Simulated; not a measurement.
# La2AsN (ordered alloy on rocksalt lattice): testing the settings of Wannier runs

Aim: run 2 Wannier inputs for La2AsN (ordered alloy on rocksalt lattice) as typed, and read from each log whether it ends well.

Program: an electronic-structure code. Level of theory: plane waves, PAW; the settings change from run to run, as each input shows. These are calculated values, not measurements.

### 1 The structure to begin with

It takes space group R-3m (No. 166, trigonal). Conventional cell: a = 4.028 Å, b = 4.028 Å, c = 20.213 Å, α = 90.00°, β = 90.00°, γ = 120.00°. Around N (site symmetry -3m) lie 6 La at 2.74 Å. Around As (site symmetry -3m) lie 6 La at 3.02 Å. La (site symmetry 3m) has 3 N at 2.74 Å and 3 As at 3.02 Å in its first shell of neighbours.

Coordinates:

```cif
data_structure
_symmetry_space_group_name_H-M 'R-3m:H'
_symmetry_Int_Tables_number 166
_cell_length_a 4.0283
_cell_length_b 4.0283
_cell_length_c 20.2128
_cell_angle_alpha 90.000
_cell_angle_beta 90.000
_cell_angle_gamma 120.000
_cell_volume 284.06
loop_
_atom_site_label
_atom_site_type_symbol
_atom_site_symmetry_multiplicity
_atom_site_Wyckoff_symbol
_atom_site_fract_x
_atom_site_fract_y
_atom_site_fract_z
_atom_site_occupancy
N1 N 3 a 0.00000 0.00000 0.00000 1
As1 As 3 b 0.66667 0.33333 0.83333 1
La1 La 6 c 0.33333 0.66667 0.92830 1
```

Cell and atoms come from an earlier r2SCAN relaxation. No run includes spin-orbit coupling, which matters for La.

### 2 Try 1

Input file input.yaml:

```yaml
crystal:
  lattice:
    - [2.0141631493, 1.1628776364, 6.7375920502]
    - [-2.0141631493, 1.1628776364, 6.7375920502]
    - [0.0, -2.3257552729, 6.7375920502]
  atoms:
    - { symbol: "N", position: [1.0, 0.0, 0.0] }
    - { symbol: As, position: [0.5, 0.5, 0.5] }
    - { symbol: La, position: [0.2616332903, 0.2616332903, 0.2616332903] }
    - { symbol: La, position: [0.7383667097, 0.7383667097, 0.7383667097] }
kpoints:
  mp_grid: { grid: [6, 6, 6] }
  band_path:
    path:
      - [[0.0, 0.0, 0.0], [0.5, 0.5, 0.5], [0.8134738770173, 0.1865261229827, 0.5]]
      - [[0.5, -0.1865261229827, 0.1865261229827], [0.5, -4.751928574315e-17, -1.217978928244e-17], [0.0, 0.0, 0.0], [0.3432630614914, -0.3432630614914, 2.95711889771e-18]]
      - [[0.6567369385086, 4.631941435653e-17, 0.3432630614914], [0.5, -2.435957856488e-17, 0.5], [0.0, 0.0, 0.0]]
    npoints: 10
hamiltonian:
  xc: pbe
scf:
  occupations: { method: fermi_dirac, width: 0.02 }
  n_extra_bands: 6
output:
  forces: false
  stress: false
  eigenvalues: true
  wannier:
    kmesh: [6, 6, 6]
    projections: [{ species: Si, l: p }]
    minimise: true
    write_hr: true
    conv_tol: 1.0e-08
    max_iter: 1000
    disentanglement: { window: [1.06, 20.06], frozen_window: [5.06, 12.06] }
```

Started as:

```sh
dft run input.yaml --threads 4 --pin off --max-ram 3686MiB --backend cpu --events-out ev --progress --plain --runs-dir out
```

Standard output:

```text
Error: inconsistent input (output.wannier.projections[].species, crystal.atoms): output.wannier: Si is not a species of this cell
```

Run time: 0.09 s. Hardware: 4 threads of Arm Neoverse V2, shared host; peak memory 0.085 GiB.

**Diagnosis.** The program refused the input. The projections name an element that isn't in the cell. Cure: name an element of the cell.

### 3 Try 2

input.yaml: that of step 2 with these lines changed.

```diff
@@ -22,3 +22,3 @@
   occupations: { method: fermi_dirac, width: 0.02 }
-  n_extra_bands: 6
+  n_extra_bands: 8
 output:
@@ -29,3 +29,7 @@
     kmesh: [6, 6, 6]
-    projections: [{ species: Si, l: p }]
+    projections:
+      - { species: "N", l: s, shell: 2 }
+      - { species: "N", l: p, shell: 2 }
+      - { species: As, l: s, shell: 4 }
+      - { species: As, l: p, shell: 4 }
     minimise: true
@@ -34,2 +38,2 @@
     max_iter: 1000
-    disentanglement: { window: [1.06, 20.06], frozen_window: [5.06, 12.06] }
+    disentanglement: { window: [-2.68, 17.2], frozen_window: [7.72, 12.73] }
```

Started as:

```sh
dft run input.yaml --threads 4 --pin off --max-ram 3686MiB --backend cpu --events-out ev --progress --plain --runs-dir out
```

Standard output:

```text
Warning: RAYON_NUM_THREADS=4 ignored (pool sized by the plan → 4); use --threads N
basis.fft_grid_basis auto: the FFT boxes are laid along the combinations [[1, 0, -1], [0, 1, -1], [0, 0, 1]] of the cell's own vectors, 4.028, 4.028 and 7.128 Å long. The dense box has 27×27×48 points. Along the cell's own vectors, as sized, it would have 48×48×48, 3.16 times as many. Of the 12 symmetry operations that the crystal satisfies within crystal.symmetry.tolerance (time reversal apart; of a slab, those that keep its plane) the dense box along the cell's own vectors carries 12, and the one as laid loses 8 of those. basis.fft_grid_basis: typed keeps the cell's own vectors: state it where this run's energies or levels are differenced outside the engine with another run's, or held beside a run that keeps those vectors.
La: projections on atomic orbitals take those of the free atom [Kr 4d10] 4f0 5s2 5p6 5d1 6s2, of charge +0.00 (hamiltonian.pseudopotentials.projection_atoms); the dataset's partial waves leave at most 1.9e-5 of an orbital's norm unspanned inside its sphere
scf.n_extra_bands = 8 over 21 filled bands (N_el = 42.0): the run solves 29 bands
Engine: dft, aarch64-unknown-linux-gnu
Pseudopotentials: kind: paw
Pseudopotential: N, paw, valence charge 5, recommended cutoff 420 eV (normal), N.paw
Pseudopotential: As, paw, valence charge 15, recommended cutoff 420 eV (normal), As.paw
Pseudopotential: La, paw, valence charge 11, recommended cutoff 420 eV (normal), La.paw
Functional definition: PBE
  parameter kappa = 0.804
  parameter beta = 0.06672455060314922
  exchange = pbe_x(kappa = kappa, mu = beta*pi^2/3)
  correlation = pbe_c(beta = beta)
Crystal: 4 atoms, lattice volume = 94.686 Å³
Basis set: ecut = 420 eV, 1865 PW (Γ), FFT grids on a1−a3, a2−a3, a3
Bands: 29, of which v1, the nominal top of the filled ones, is band 21 counted from 1 (20 counted from 0)
Symmetry: 12 space group operations
Space group: R-3m (ITA 166), of the structure as read, at distance tolerance 4.6e-5 Å
k-points: 32 of 216
Non-local potential: N, projectors of the file, l = 0: 2, l = 1: 2, l = 2: 1
Non-local potential: As, projectors of the file, l = 0: 2, l = 1: 2, l = 2: 3, l = 3: 1
Non-local potential: La, projectors of the file, l = 0: 3, l = 1: 2, l = 2: 2, l = 3: 3
PAW form: soft (Blöchl's): semilocal exchange-correlation on the pseudo side does not see the compensation charge
PAW one-centre angular grid: N, 110 points (default); XC on 64 Gauss nodes
PAW one-centre angular grid: As, 590 points (default); XC on 64 Gauss nodes
PAW one-centre angular grid: La, 590 points (default); XC on 64 Gauss nodes
Initial density: superposition of atomic densities (neutral atoms: chi_scale 0, normalization atom), corrected by the library's trained network
Initial wavefunctions: pseudopotential atomic-orbital guess
Functional: x = pbe(κ = 0.804, μ = 0.2195149727645171), c = pbe(β = 0.06672455060314922)
SCF iter   1: F=—  HF=-17745.421199 eV  |F-HF|=—  |Δ(HF+E_count)|=         —  Δρ=1.44e-3  dr2=2.34e-3  ethr=1.77e-3  ⟨swp⟩=6.2  Hψ=3901  notcnv=0
preconditioner: auto → Resta (q_TF=auto, 2.383 Å⁻¹)  ε∞=4.2  [insulator: Δε(μ)=0.066 eV  Ē_g=11.273 eV  σ=0.020 eV  W_gap=0.58  n_scr=28 (ndim 8)  ℏωp=20.2 eV  f_vac=0.000  D(μ)=0.66/eV (n_scr^D=2)  ε∞_Penn≈4.2]
SCF iter   2: F=—  HF=-17745.418674 eV  |F-HF|=—  |Δ(HF+E_count)|=   2.52e-3  Δρ=8.12e-4  dr2=4.73e-4  ethr=5.58e-6  ⟨swp⟩=2.5  Hψ=1876  notcnv=0  defer=91
SCF iter   3: F=—  HF=-17745.419045 eV  |F-HF|=—  |Δ(HF+E_count)|=   3.71e-4  Δρ=3.00e-4  dr2=1.07e-4  ethr=1.13e-6  ⟨swp⟩=2.0  Hψ=1481  notcnv=0  defer=91
SCF iter   4: F=—  HF=-17745.419083 eV  |F-HF|=—  |Δ(HF+E_count)|=   3.83e-5  Δρ=1.56e-4  dr2=2.93e-5  ethr=2.55e-7  ⟨swp⟩=2.0  Hψ=1507  notcnv=0  defer=91
SCF iter   5: F=—  HF=-17745.419084 eV  |F-HF|=—  |Δ(HF+E_count)|=   7.29e-7  Δρ=7.75e-5  dr2=8.01e-6  ethr=6.98e-8  ⟨swp⟩=2.0  Hψ=1083  notcnv=0  defer=91
SCF iter   6: F=—  HF=-17745.419084 eV  |F-HF|=—  |Δ(HF+E_count)|=   2.12e-7  Δρ=2.48e-5  dr2=6.80e-7  ethr=1.91e-8  ⟨swp⟩=2.0  Hψ=1077  notcnv=0  defer=91
SCF iter   7: F=-17745.419084 eV  HF=-17745.419084 eV  |F-HF|=1.07e-8  |Δ(HF+E_count)|=   2.61e-7  Δρ=5.99e-6  dr2=4.50e-8  ethr=2.38e-10  ⟨swp⟩=7.6  Hψ=3718  notcnv=0
SCF 1 converged in 7 iterations: F = -17745.419084 eV  dr2 = 4.50e-8
NSCF: frozen V_eff on 73 k-points
NSCF: frozen V_eff on 35 k-points
WARN: eigensolver did not converge in 3 slots of this pass, the one above among them; of largest residual over every band (k=4): 1 band(s) unlocked (lowest unlocked band 28, counted from 0; max residual 6.84e-4 eV among the unlocked bands, 6.84e-4 eV over every band); of lowest unlocked band (k=1): band 28
the Wannier pass solved 35 of the 216 points of its mesh, and has the states at the others by symmetry: states obtained by the crystal's operations at points that were solved too leave a residual of 3.46e-13 eV (read by the count's bands and the next), within 8.33e-6 eV
NSCF: frozen V_eff on 35 k-points
the Wannier pass solved 35 of the 216 points of its mesh, and has the states at the others by symmetry: states obtained by the crystal's operations at points that were solved too leave a residual of 4.64e-13 eV (read by the count's bands and the next), within 8.33e-6 eV
NSCF: frozen V_eff on 35 k-points
the Wannier pass solved 35 of the 216 points of its mesh, and has the states at the others by symmetry: states obtained by the crystal's operations at points that were solved too leave a residual of 4.13e-13 eV (read by the count's bands and the next), within 8.33e-6 eV
SCF converged after 7 iterations
Free energy (F): -17745.419084 eV
Harris-Foulkes:  -17745.419084 eV  (|F-HF|=1.07e-8)
Internal energy: -17745.418042 eV  (E = F + TS)
E sigma→0 (E₀):  -17745.418563 eV
Entropy (-TS):   -0.001043 eV (-0.261 meV/atom)
Fermi energy:    10.934629 eV
--- Per-component energies (eV) ---
  E_band       = -254.773904
  E_kinetic    = 614.596206
  E_local      = -2675.607387  (includes V_loc(G=0)·N_el)
  E_nonlocal   = -433.283478
  E_hartree    = 1302.668073
  E_xc         = -418.821484
  E_vxc        = -451.775606  (∫ρ·V_xc dr)
  E_paw        = -12795.145393  (= ΣΔE_a)
  E_vpaw       = 85.961264  (= ΣTr[D̂ρ^β])
  E_aug_tail   = 0.000095  (compensation charges beyond the density's cutoff)
  E_ewald      = -3339.824675
  E_smearing   = -0.001043  (= −TS)
  E_closure    = -0.000000  (closes the sum)
  Σ components = -17745.419084   (vs F -17745.419084, Δ=0.00e0)
--- Band table (eV; the first three rows and the last of 32) ---
  k-point 0: bands = ["-22.9415", "-22.9415", "-22.9288", "-22.9288", "-22.9274", "-20.9868", "-20.8547", "-5.5800", "-4.4299", "-4.4299", "-4.3565", "-4.3174", "-4.3174", "-0.7909", "1.8341", "7.6732", "8.7590", "8.7590", "10.5229", "11.0606", "11.0606", "12.5937", "12.8337", "12.8337", "13.1826", "13.4421", "13.5869", "13.5869", "13.8610"]
  k-point 1: bands = ["-22.9425", "-22.9414", "-22.9289", "-22.9286", "-22.9272", "-20.9626", "-20.8462", "-5.4697", "-4.6674", "-4.5715", "-4.4856", "-4.3421", "-4.3420", "-0.6177", "1.8044", "8.0878", "8.9171", "9.0422", "9.8078", "10.2794", "10.7585", "12.2272", "12.9964", "13.2419", "13.3569", "13.4968", "13.6038", "13.6585", "13.8398"]
  k-point 2: bands = ["-22.9445", "-22.9413", "-22.9290", "-22.9282", "-22.9268", "-20.9075", "-20.8352", "-5.3515", "-4.9967", "-4.8646", "-4.5861", "-4.4300", "-4.3990", "-0.5361", "1.9226", "8.4204", "8.8192", "9.1697", "9.6652", "9.8461", "10.4081", "11.8888", "12.7596", "13.4263", "13.5203", "13.6286", "13.6992", "13.7972", "13.8383"]
  k-point 31: bands = ["-22.9415", "-22.9415", "-22.9288", "-22.9288", "-22.9274", "-20.9726", "-20.8696", "-5.3177", "-4.7367", "-4.4255", "-4.4255", "-4.3222", "-4.3222", "-0.5899", "1.7698", "8.6187", "8.8295", "8.9543", "8.9543", "10.5403", "10.5403", "12.2963", "13.1599", "13.1599", "13.1670", "13.5222", "13.5222", "13.7107", "13.8446"]
Error: a combination of the trial orbitals is all but absent from the optimal subspace at ik = 11: its weight there is 1.8e-15 of the largest combination's or less, which the computation cannot tell from zero, so that the projections give no starting gauge (the trial orbitals are those of output.wannier.projections, and ik = 11 is k-point 12 of the .win and .amn files); move output.wannier.disentanglement.frozen_window, whose bands are always kept in the subspace
```

Wall time 25 s (4 threads of Arm Neoverse V2, shared host); peak memory 0.68 GiB.

What is wrong: The run stopped with an error. Some combination of the trial orbitals has almost no weight, at one k point, in the states chosen from the window. To mend it, choose trial orbitals that match the bands, or move the windows as the message advises.

### 4 Summary

```tsv
try	settings	ended	fault	time
1	PBE, 0 functions, 6×6×6, window 1.06 to 20.06 eV, frozen 5.06 to 12.06 eV	refused	the projections name an element that isn't in the cell	0.09 s
2	PBE, 8 functions, 6×6×6, window -2.68 to 17.2 eV, frozen 7.72 to 12.73 eV	stopped by an error	some combination of the trial orbitals has almost no weight, at one k point, in the states chosen from the window	25 s
```

1 refused, 1 stopped by an error. No run passed without a fault or warning, so no result is quoted.
